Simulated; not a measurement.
# Sn3H2: a trial structure relaxed, part 3 of 3

Where does Sn3H2 go from the start given, A-type sesquioxide type (P-3m1, No. 164)?

DFT PBE, scalar-relativistic, plane waves, PAW. The steps go on from the part before.

## (4) The relaxation

input.yaml reads:

```yaml
crystal:
  lattice:
    - [3.6732917087, 0.0, 0.0]
    - [-1.8366458543, 3.1811639352, 0.0]
    - [0.0, 0.0, 8.341159432]
  atoms:
    - { symbol: Sn, position: [0.0, 0.0, 0.0] }
    - { symbol: Sn, position: [0.3333333333, 0.6666666667, 0.7012873889] }
    - { symbol: Sn, position: [0.6666666667, 0.3333333333, 0.2987126111] }
    - { symbol: H, position: [0.3333333333, 0.6666666667, 0.3682168094] }
    - { symbol: H, position: [0.6666666667, 0.3333333333, 0.6317831906] }
basis:
  ecutwfc: 420
kpoints:
  mp_grid: { grid: [12, 12, 6] }
hamiltonian:
  xc: pbe
scf:
  occupations: { method: gaussian, width: 0.1 }
output:
  forces: true
  stress: true
  eigenvalues: true
  write_density: true
  write_potential: true
  elf: true
  volumetric_format: npy
relax:
  adjacent_minimum: "off"
  f_tol: 0.01
  max_steps: 80
  cell: { stress_tol: 0.05 }
```

Command:

```sh
$ dft run input.yaml --threads 1 --pin off --max-ram 2560MiB --backend cpu --events-out ev --progress --plain --runs-dir out
```

The program printed:

```text
Warning: RAYON_NUM_THREADS=1 ignored (pool sized by the plan → 1); use --threads N
Engine: dft, x86_64-unknown-linux-gnu
Pseudopotentials: kind: paw
Pseudopotential: Sn, paw, valence charge 14, recommended cutoff 420 eV (normal), Sn.paw
Pseudopotential: H, paw, valence charge 1, recommended cutoff 420 eV (normal), H.paw
Functional definition: PBE
  parameter kappa = 0.804
  parameter beta = 0.06672455060314922
  exchange = pbe_x(kappa = kappa, mu = beta*pi^2/3)
  correlation = pbe_c(beta = beta)
Crystal: 5 atoms, lattice volume = 97.469 Å³
Basis set: ecut = 420 eV, 1911 PW (Γ), exchange–correlation on 50×50×120 points (8 copies of the dense FFT grid, shifted against one another)
Bands: 27, of which v1, the nominal top of the filled ones, is band 22 counted from 1 (21 counted from 0)
Symmetry: 12 space group operations
Space group: P-3m1 (ITA 164), of the structure as read, at distance tolerance 4.6e-5 Å
k-points: 100 of 864
Non-local potential: Sn, projectors of the file, l = 0: 2, l = 1: 2, l = 2: 2, l = 3: 2
Non-local potential: H, projectors of the file, l = 0: 2, l = 1: 1
PAW form: soft (Blöchl's): semilocal exchange-correlation on the pseudo side does not see the compensation charge
PAW one-centre angular grid: Sn, 590 points (default); XC on 64 Gauss nodes
PAW one-centre angular grid: H, 110 points (default); XC on 64 Gauss nodes
Initial density: superposition of atomic densities (neutral atoms: chi_scale 0, normalization atom), corrected by the library's trained network
Initial wavefunctions: pseudopotential atomic-orbital guess
Functional: x = pbe(κ = 0.804, μ = 0.2195149727645171), c = pbe(β = 0.06672455060314922)
SCF iter   1: F=—  HF=-18102.476090 eV  |F-HF|=—  |Δ(HF+E_count)|=         —  Δρ=1.52e-3  dr2=4.30e-3  ethr=1.77e-3  ⟨swp⟩=6.4  Hψ=12218  notcnv=0
preconditioner: auto → Kerker (q_TF=auto, 2.390 Å⁻¹)  [metal: Δε(μ)=0.027 eV  Ē_g=18.556 eV  σ=0.100 eV  W_gap=0.15  n_scr=24 (ndim 8)  ℏωp=24.9 eV  f_vac=0.003  D(μ)=1.33/eV (n_scr^D=4)]
SCF iter   2: F=—  HF=-18102.473801 eV  |F-HF|=—  |Δ(HF+E_count)|=   2.29e-3  Δρ=9.93e-4  dr2=1.76e-3  ethr=9.77e-6  ⟨swp⟩=3.0  Hψ=5824  notcnv=0
SCF iter   3: F=—  HF=-18102.473882 eV  |F-HF|=—  |Δ(HF+E_count)|=   8.10e-5  Δρ=3.96e-4  dr2=2.96e-4  ethr=3.99e-6  ⟨swp⟩=2.7  Hψ=4824  notcnv=0
SCF iter   4: F=—  HF=-18102.473815 eV  |F-HF|=—  |Δ(HF+E_count)|=   6.70e-5  Δρ=2.00e-4  dr2=4.16e-5  ethr=6.73e-7  ⟨swp⟩=2.9  Hψ=4824  notcnv=0
SCF iter   5: F=—  HF=-18102.473807 eV  |F-HF|=—  |Δ(HF+E_count)|=   7.41e-6  Δρ=4.25e-5  dr2=1.38e-6  ethr=9.46e-8  ⟨swp⟩=2.0  Hψ=4815  notcnv=0
SCF iter   6: F=—  HF=-18102.473807 eV  |F-HF|=—  |Δ(HF+E_count)|=   1.82e-7  Δρ=1.26e-5  dr2=1.37e-7  ethr=3.14e-9  ⟨swp⟩=2.0  Hψ=4816  notcnv=0
SCF iter   7: F=-18102.473807 eV  HF=-18102.473807 eV  |F-HF|=4.22e-9  |Δ(HF+E_count)|=   1.82e-8  Δρ=2.51e-6  dr2=7.64e-9  ethr=2.27e-10  ⟨swp⟩=11.7  Hψ=18382  notcnv=0
SCF 1 converged in 7 iterations: F = -18102.473807 eV  dr2 = 7.64e-9
relax step   1: F+E_penalty+E_count = -18102.47380700 eV  Δ(F+E_penalty+E_count) = +0.000e0 eV  max|allowed force component| = 5.439e-2 eV/Å  Δτ_max = 0.0000 Å  P = +0.355 GPa  Ω = 97.469 Å³  (7 SCF iters, dr2 threshold 1.00e-7 eV, accepted)
Crystal: 5 atoms, lattice volume = 98.245 Å³
Basis set: ecut = 420 eV, 1961 PW (Γ), exchange–correlation on 50×50×120 points (8 copies of the dense FFT grid, shifted against one another)
Initial density: handed on by an earlier stage of this run
Initial wavefunctions: those handed on with the density
iter 1 solved again at ethr=9.53e-6 eV; its pass at ethr=3.10e-3 eV (dr2=4.19e-3 eV) is discarded
SCF iter   1: F=—  HF=-18102.478579 eV  |F-HF|=—  |Δ(HF+E_count)|=         —  Δρ=2.00e-3  dr2=4.20e-3  ethr=9.53e-6  ⟨swp⟩=1.5  Hψ=14548  notcnv=0
preconditioner: auto → Kerker (q_TF=auto, 2.386 Å⁻¹)  [metal: Δε(μ)=0.000 eV  Ē_g=18.517 eV  σ=0.100 eV  W_gap=0.00  n_scr=24 (ndim 8)  ℏωp=24.9 eV  f_vac=0.004  D(μ)=1.57/eV (n_scr^D=4)]
SCF iter   2: F=—  HF=-18102.478065 eV  |F-HF|=—  |Δ(HF+E_count)|=   5.14e-4  Δρ=1.25e-3  dr2=1.96e-3  ethr=9.53e-6  ⟨swp⟩=1.0  Hψ=2700  notcnv=0
SCF iter   3: F=—  HF=-18102.477534 eV  |F-HF|=—  |Δ(HF+E_count)|=   5.31e-4  Δρ=1.85e-4  dr2=4.55e-5  ethr=4.45e-6  ⟨swp⟩=2.0  Hψ=3330  notcnv=0
SCF iter   4: F=—  HF=-18102.477542 eV  |F-HF|=—  |Δ(HF+E_count)|=   7.90e-6  Δρ=5.13e-5  dr2=8.50e-6  ethr=1.03e-7  ⟨swp⟩=2.0  Hψ=3338  notcnv=0
SCF iter   5: F=—  HF=-18102.477542 eV  |F-HF|=—  |Δ(HF+E_count)|=   2.22e-7  Δρ=2.18e-5  dr2=9.67e-7  ethr=1.93e-8  ⟨swp⟩=3.0  Hψ=4528  notcnv=0
SCF iter   6: F=-18102.477542 eV  HF=-18102.477542 eV  |F-HF|=1.54e-8  |Δ(HF+E_count)|=   3.99e-7  Δρ=8.55e-6  dr2=2.13e-7  ethr=1.14e-9  ⟨swp⟩=11.3  Hψ=19137  notcnv=0
SCF 2 converged in 6 iterations: F = -18102.477542 eV  dr2 = 2.13e-7
relax step   2: F+E_penalty+E_count = -18102.47754243 eV  Δ(F+E_penalty+E_count) = -3.735e-3 eV  max|allowed force component| = 5.100e-2 eV/Å  Δτ_max = 0.0617 Å  P = -0.143 GPa  Ω = 98.245 Å³  energy of the carried Pulay correction = -3.196e-4 eV  (6 SCF iters, dr2 threshold 5.00e-7 eV, accepted)
Crystal: 5 atoms, lattice volume = 98.142 Å³
Basis set: ecut = 420 eV, 1949 PW (Γ), exchange–correlation on 50×50×120 points (8 copies of the dense FFT grid, shifted against one another)
iter 1 solved again at ethr=4.90e-6 eV; its pass at ethr=3.10e-3 eV (dr2=2.15e-3 eV) is discarded
SCF iter   1: F=—  HF=-18102.478943 eV  |F-HF|=—  |Δ(HF+E_count)|=         —  Δρ=1.37e-3  dr2=2.35e-3  ethr=4.90e-6  ⟨swp⟩=2.1  Hψ=14935  notcnv=0
preconditioner: auto → Kerker (q_TF=auto, 2.387 Å⁻¹)  [metal: Δε(μ)=0.028 eV  Ē_g=18.508 eV  σ=0.100 eV  W_gap=0.16  n_scr=24 (ndim 8)  ℏωp=24.9 eV  f_vac=0.002  D(μ)=1.67/eV (n_scr^D=4)]
SCF iter   2: F=—  HF=-18102.478766 eV  |F-HF|=—  |Δ(HF+E_count)|=   1.76e-4  Δρ=8.53e-4  dr2=1.05e-3  ethr=4.90e-6  ⟨swp⟩=1.0  Hψ=2700  notcnv=0
SCF iter   3: F=—  HF=-18102.478620 eV  |F-HF|=—  |Δ(HF+E_count)|=   1.46e-4  Δρ=1.05e-4  dr2=2.38e-5  ethr=2.39e-6  ⟨swp⟩=2.0  Hψ=3051  notcnv=0
SCF iter   4: F=—  HF=-18102.478619 eV  |F-HF|=—  |Δ(HF+E_count)|=   1.33e-6  Δρ=3.21e-5  dr2=2.93e-6  ethr=5.42e-8  ⟨swp⟩=2.0  Hψ=3369  notcnv=0
SCF iter   5: F=—  HF=-18102.478619 eV  |F-HF|=—  |Δ(HF+E_count)|=   8.13e-8  Δρ=1.41e-5  dr2=3.12e-7  ethr=6.66e-9  ⟨swp⟩=2.2  Hψ=4532  notcnv=0
SCF iter   6: F=-18102.478619 eV  HF=-18102.478619 eV  |F-HF|=4.71e-9  |Δ(HF+E_count)|=   5.39e-8  Δρ=5.36e-6  dr2=7.40e-8  ethr=4.16e-10  ⟨swp⟩=10.3  Hψ=18820  notcnv=0
SCF 3 converged in 6 iterations: F = -18102.478619 eV  dr2 = 7.40e-8
relax step   3: F+E_penalty+E_count = -18102.47861928 eV  Δ(F+E_penalty+E_count) = -1.077e-3 eV  max|allowed force component| = 3.995e-2 eV/Å  Δτ_max = 0.0335 Å  P = -0.314 GPa  Ω = 98.142 Å³  energy of the carried Pulay correction = -2.770e-4 eV  (6 SCF iters, dr2 threshold 1.83e-7 eV, accepted)
[... from here on, the SCF cycles and remarks between the steps are left out ...]
relax step   4: F+E_penalty+E_count = -18102.48016761 eV  Δ(F+E_penalty+E_count) = -1.548e-3 eV  max|allowed force component| = 7.422e-3 eV/Å  Δτ_max = 0.0138 Å  P = -0.078 GPa  Ω = 97.539 Å³  energy of the carried Pulay correction = -2.865e-5 eV  (5 SCF iters, dr2 threshold 3.16e-7 eV, accepted)
relax step   5: F+E_penalty+E_count = -18102.48091597 eV  Δ(F+E_penalty+E_count) = -7.484e-4 eV  max|allowed force component| = 6.317e-3 eV/Å  Δτ_max = 0.0293 Å  P = +0.030 GPa  Ω = 97.029 Å³  energy of the carried Pulay correction = +1.826e-4 eV  (7 SCF iters, dr2 threshold 2.56e-8 eV, accepted)
relax step   6: F+E_penalty+E_count = -18102.48317293 eV  Δ(F+E_penalty+E_count) = -2.257e-3 eV  max|allowed force component| = 2.186e-2 eV/Å  Δτ_max = 0.1057 Å  P = +0.219 GPa  Ω = 95.670 Å³  energy of the carried Pulay correction = +7.506e-4 eV  (8 SCF iters, dr2 threshold 9.65e-9 eV, accepted)
relax step   7: F+E_penalty+E_count = -18102.48076666 eV  Δ(F+E_penalty+E_count) = +2.406e-3 eV  max|allowed force component| = 3.822e-2 eV/Å  Δτ_max = 0.0986 Å  P = +0.301 GPa  Ω = 94.786 Å³  energy of the carried Pulay correction = +1.125e-3 eV  (6 SCF iters, dr2 threshold 3.31e-7 eV, rejected (line search))
relax step   8: F+E_penalty+E_count = -18102.48385889 eV  Δ(F+E_penalty+E_count) = -6.860e-4 eV  max|allowed force component| = 1.945e-2 eV/Å  Δτ_max = 0.0131 Å  P = +0.028 GPa  Ω = 95.993 Å³  energy of the carried Pulay correction = +6.149e-4 eV  (10 SCF iters, accepted)
relax step   9: F+E_penalty+E_count = -18102.48301429 eV  Δ(F+E_penalty+E_count) = +8.446e-4 eV  max|allowed force component| = 6.372e-2 eV/Å  Δτ_max = 0.0197 Å  P = +0.081 GPa  Ω = 95.841 Å³  energy of the carried Pulay correction = +6.787e-4 eV  (6 SCF iters, dr2 threshold 3.49e-8 eV, rejected (line search))
relax step  10: F+E_penalty+E_count = -18102.48411248 eV  Δ(F+E_penalty+E_count) = -2.536e-4 eV  max|allowed force component| = 8.924e-4 eV/Å  Δτ_max = 0.0058 Å  P = +0.003 GPa  Ω = 96.014 Å³  energy of the carried Pulay correction = +6.061e-4 eV  (8 SCF iters, accepted)
Initial wavefunctions: pseudopotential atomic-orbital guess (no wavefunctions were taken with the density)
iter 1 solved again at ethr=1.99e-7 eV; its pass at ethr=3.10e-3 eV (dr2=8.76e-5 eV) is discarded
SCF iter   1: F=—  HF=-18102.483643 eV  |F-HF|=—  |Δ(HF+E_count)|=         —  Δρ=7.52e-5  dr2=3.50e-7  ethr=1.99e-7  ⟨swp⟩=3.1  Hψ=18707  notcnv=0
SCF iter   2: F=—  HF=-18102.483665 eV  |F-HF|=—  |Δ(HF+E_count)|=   2.23e-5  Δρ=3.91e-5  dr2=9.60e-8  ethr=7.96e-10  ⟨swp⟩=2.6  Hψ=4841  notcnv=0
SCF iter   3: F=—  HF=-18102.483673 eV  |F-HF|=—  |Δ(HF+E_count)|=   7.73e-6  Δρ=1.55e-6  dr2=6.46e-10  ethr=2.18e-10  ⟨swp⟩=2.4  Hψ=3999  notcnv=0
SCF iter   4: F=-18102.483673 eV  HF=-18102.483673 eV  |F-HF|=1.78e-10  |Δ(HF+E_count)|=   1.93e-9  Δρ=2.25e-7  dr2=2.09e-11  ethr=1.00e-12  ⟨swp⟩=8.7  Hψ=15352  notcnv=0
SCF 11 converged in 4 iterations: F = -18102.483673 eV  dr2 = 2.09e-11
relax step  11: F+E_penalty+E_count = -18102.48367266 eV  Δ(F+E_penalty+E_count) = +4.398e-4 eV  max|allowed force component| = 2.481e-4 eV/Å  Δτ_max = 0.0000 Å  P = -0.000 GPa  Ω = 96.014 Å³  stress off target by 2.60e-2 GPa  SCF on the basis re-selected at this cell (its energy is not comparable with the rows above)  (4 SCF iters)
basis re-selected at this cell: Δ(F+E_penalty+E_count) = +4.398e-4 eV, ΔP = -0.003 GPa vs the last step (what re-selecting the basis moved, of the pressure what is left beyond the Pulay correction that the steps carried, after the strain that the cell walked since its last selection, with what the two solves' SCF thresholds leave and, on support functions, any second-order correction that the steps lacked; it is no measure of the basis error at this ecutwfc). This SCF's stress stands 2.60e-2 GPa from its target on what of the cell is left free (relax.cell.stress_tol is 5.00e-2 GPa) and its largest allowed force component is 2.48e-4 eV/Å (relax.f_tol is 1.00e-2 eV/Å): within both
SCF converged after 4 iterations
Free energy (F): -18102.483673 eV
Harris-Foulkes:  -18102.483673 eV  (|F-HF|=1.78e-10)
Internal energy: -18102.472896 eV  (E = F + TS)
E sigma→0 (E₀):  -18102.478284 eV
Entropy (-TS):   -0.010776 eV (-2.155 meV/atom)
Fermi energy:    9.235285 eV
--- Per-component energies (eV) ---
  E_band       = -309.015864
  E_kinetic    = 581.961133
  E_local      = -2785.145692  (includes V_loc(G=0)·N_el)
  E_nonlocal   = -95.756028
  E_hartree    = 1678.879860
  E_xc         = -1165.770038
  E_vxc        = -310.856721  (∫ρ·V_xc dr)
  E_paw        = -12403.717338  (= ΣΔE_a)
  E_vpaw       = -1056.976302  (= ΣTr[D̂ρ^β])
  E_aug_tail   = -0.002142  (compensation charges beyond the density's cutoff)
  E_ewald      = -3912.922652
  E_smearing   = -0.010776  (= −TS)
  E_closure    = -0.000000  (closes the sum)
  Σ components = -18102.483673   (vs F -18102.483673, Δ=0.00e0)
--- Forces (eV/Å), atoms counted from 1 ---
  atom   1  Sn    -0.00000000    -0.00000000     0.00000000
  atom   2  Sn     0.00000000     0.00000000    -0.00024812
  atom   3  Sn    -0.00000000    -0.00000000     0.00024812
  atom   4  H     -0.00000000    -0.00000000    -0.00011692
  atom   5  H      0.00000000     0.00000000     0.00011692
  max |Σ_I F_I| component: 1.84e-17 eV/Å
--- Stress (GPa, compression-positive) ---
       -0.013221       0.000000       0.000000
        0.000000      -0.013221       0.000000
        0.000000       0.000000       0.026032
  P = ⅓ Tr σ = -0.0001 GPa (-0.001 kbar)
--- Band table (eV; the first three rows and the last of 100) ---
  k-point 0: bands = ["-12.4657", "-12.4657", "-12.4584", "-12.4584", "-12.4553", "-12.4529", "-12.4247", "-12.4247", "-12.3977", "-12.3977", "-12.3080", "-12.3080", "-12.2935", "-12.2411", "-12.2411", "-1.8967", "-0.1254", "0.5472", "6.4243", "7.4400", "11.0694", "13.5190", "13.5190", "13.6104", "13.6104", "14.1124", "15.0892"]
  k-point 1: bands = ["-12.4652", "-12.4652", "-12.4584", "-12.4584", "-12.4552", "-12.4531", "-12.4237", "-12.4237", "-12.3997", "-12.3997", "-12.3078", "-12.3078", "-12.2935", "-12.2407", "-12.2407", "-1.8438", "-0.4761", "0.9777", "5.6559", "8.2237", "11.1753", "13.3957", "13.3957", "13.7903", "13.7903", "14.0915", "14.9960"]
  k-point 2: bands = ["-12.4642", "-12.4642", "-12.4583", "-12.4583", "-12.4549", "-12.4534", "-12.4208", "-12.4208", "-12.4045", "-12.4045", "-12.3076", "-12.3076", "-12.2934", "-12.2401", "-12.2401", "-1.6931", "-0.9281", "1.6191", "4.7133", "9.1151", "11.6224", "13.2984", "13.2984", "13.8124", "14.0447", "14.0447", "14.3996"]
  k-point 99: bands = ["-12.4534", "-12.4534", "-12.4400", "-12.4392", "-12.4282", "-12.4282", "-12.4188", "-12.4144", "-12.4121", "-12.4121", "-12.2762", "-12.2762", "-12.2568", "-12.2568", "-12.2283", "2.7829", "2.7829", "3.2500", "4.1433", "4.1433", "6.2390", "7.9490", "7.9490", "8.8419", "10.0404", "10.0404", "10.8688"]
--- Relaxed structure (10 steps of the walk, 8 accepted, 1 SCFs on fresh bases) ---
  F+E_penalty+E_count = -18102.48367266 eV   max|allowed force component| = 2.481e-4 eV/Å   (the final SCF, on the basis selected at the relaxed cell)
  cell:  # Å, volume = 96.0140 Å³
    - [3.604677944186219, -2.8328292147813327e-11, 5.000121585699783e-19]
    - [-1.8023389720685765, 3.1217426721408947, -4.5951725508107254e-30]
    - [1.1354070036803562e-18, 6.555275391906302e-19, 8.53239154373225]
  atoms:
    - { symbol: Sn, position: [-3.809533534792042e-34, 1.604354398710395e-34, 2.911601062377978e-19] }
    - { symbol: Sn, position: [0.3333333333333332, 0.6666666666666665, 0.692781260677122] }
    - { symbol: Sn, position: [0.6666666666666665, 0.3333333333333333, 0.3072187393228781] }
    - { symbol: H, position: [0.3333333333333332, 0.6666666666666665, 0.3989562380091258] }
    - { symbol: H, position: [0.6666666666666665, 0.3333333333333333, 0.6010437619908738] }
```

Run time: 81 s. Hardware: 1 thread of Intel Xeon 6975P-C (Granite Rapids), shared host; peak memory 0.52 GiB.

Step by step:

```
step  E - E(step 1) (eV/cell)  largest force component (eV/Å)  pressure (GPa)  volume (Å³)
   1                   0.0000                          0.0544            0.35        97.47
   2                  -0.0037                          0.0510           -0.14        98.25
   3                  -0.0048                          0.0400           -0.31        98.14
   4                  -0.0064                          0.0074           -0.08        97.54
   5                  -0.0071                          0.0063            0.03        97.03
   6                  -0.0094                          0.0219            0.22        95.67
   7                  -0.0070                          0.0382            0.30        94.79
   8                  -0.0101                          0.0195            0.03        95.99
   9                  -0.0092                          0.0637            0.08        95.84
  10                  -0.0103                          0.0009            0.00        96.01
  11                  -0.0099                          0.0002            0.00        96.01
```

Step 1 is the start. Step 11 repeats the geometry before it on a plane-wave basis chosen anew for that cell, so its energy need not be comparable with the rows above. Steps 7, 9 were tried and not accepted.

|  | before | after | change |
| --- | --- | --- | --- |
| a (Å) | 3.673 | 3.605 | -1.9 % |
| b (Å) | 3.673 | 3.605 | -1.9 % |
| c (Å) | 8.341 | 8.532 | +2.3 % |
| volume (Å³/atom) | 19.49 | 19.20 | -1.5 % |
| shortest distance (Å) | 2.199 | 2.223 | +1.1 % |
| space group (0.01 Å) | P-3m1 | P-3m1 | same |

Forces and stress were held to the start's 12 operations: a distortion of lower symmetry was not tested.

Density in a lattice plane of the grid's cell (edges 3.60 and 8.53 Å, at 0.333 of the third edge), which holds Sn and H.

Ten even steps from '0' (0.04 e/Å³) to '9' (13.97 e/Å³):
```
0000000000
0000000000
0000000000
0000000000
0000000000
0000000000
0000000000
0000000000
0000000000
0000000000
0000000000
0000000000
0000014520
0000028930
0000013310
0000000000
0000000000
0000000000
0000000000
0000000000
```
Columns run along the first of these edges and rows up along the second, over one cell in 10 and 20 even steps from the bottom left corner. Atoms in the plane (fractional): Sn at (0.67, 0.31), H at (0.67, 0.60).

ELF in the same plane.

Ten even steps from ' ' (0.00) to '@' (1.00):
```
----------::....::--
----------........::
::------::..    ....
--------::..      ..
--------::........::
--------::--====--::
----------**@@@@##==
--------==%%@@@@@@++
........::**@@@@%%--
    ..  ..::--==::..
....::..::::::::::::
--------------------
--::::----::    ..--
--::::::--..      --
--::..::--::..  ::--
--::..::------------
::::::::------------
----------::::::::--
----------::::::::--
----------::::..::--
```
Columns run along the first of these edges and rows up along the second, over one cell in 10 and 20 even steps from the bottom left corner. Atoms in the plane (fractional): Sn at (0.67, 0.31), H at (0.67, 0.60).

Both are smooth fields of the valence electrons: close to the nuclei they are not physical.

The highest ELF values outside the cores: 1.00 at H.

## (5) Results

What follows sums up all 3 parts. Changes of volume or cell count from the first structure of part 1.

Formation energies count from the elements, computed with the same settings in runs not shown here.

| quantity | value |
| --- | --- |
| cell | a = 3.605 Å, b = 3.605 Å, c = 8.532 Å, α = 90.00°, β = 90.00°, γ = 120.00° |
| space group | P-3m1 (No. 164) |
| volume | 19.20 Å³/atom |
| gap on the mesh | none (metal) |
| formation energy from the elements | +0.381 eV/atom |

In words: The space group stayed P-3m1, and from the first guess the volume went from 17.46 to 19.20 Å³/atom. The formation energy of +0.38 eV/atom is positive, so the elements lie lower than this structure; another structure of the compound can lie lower.
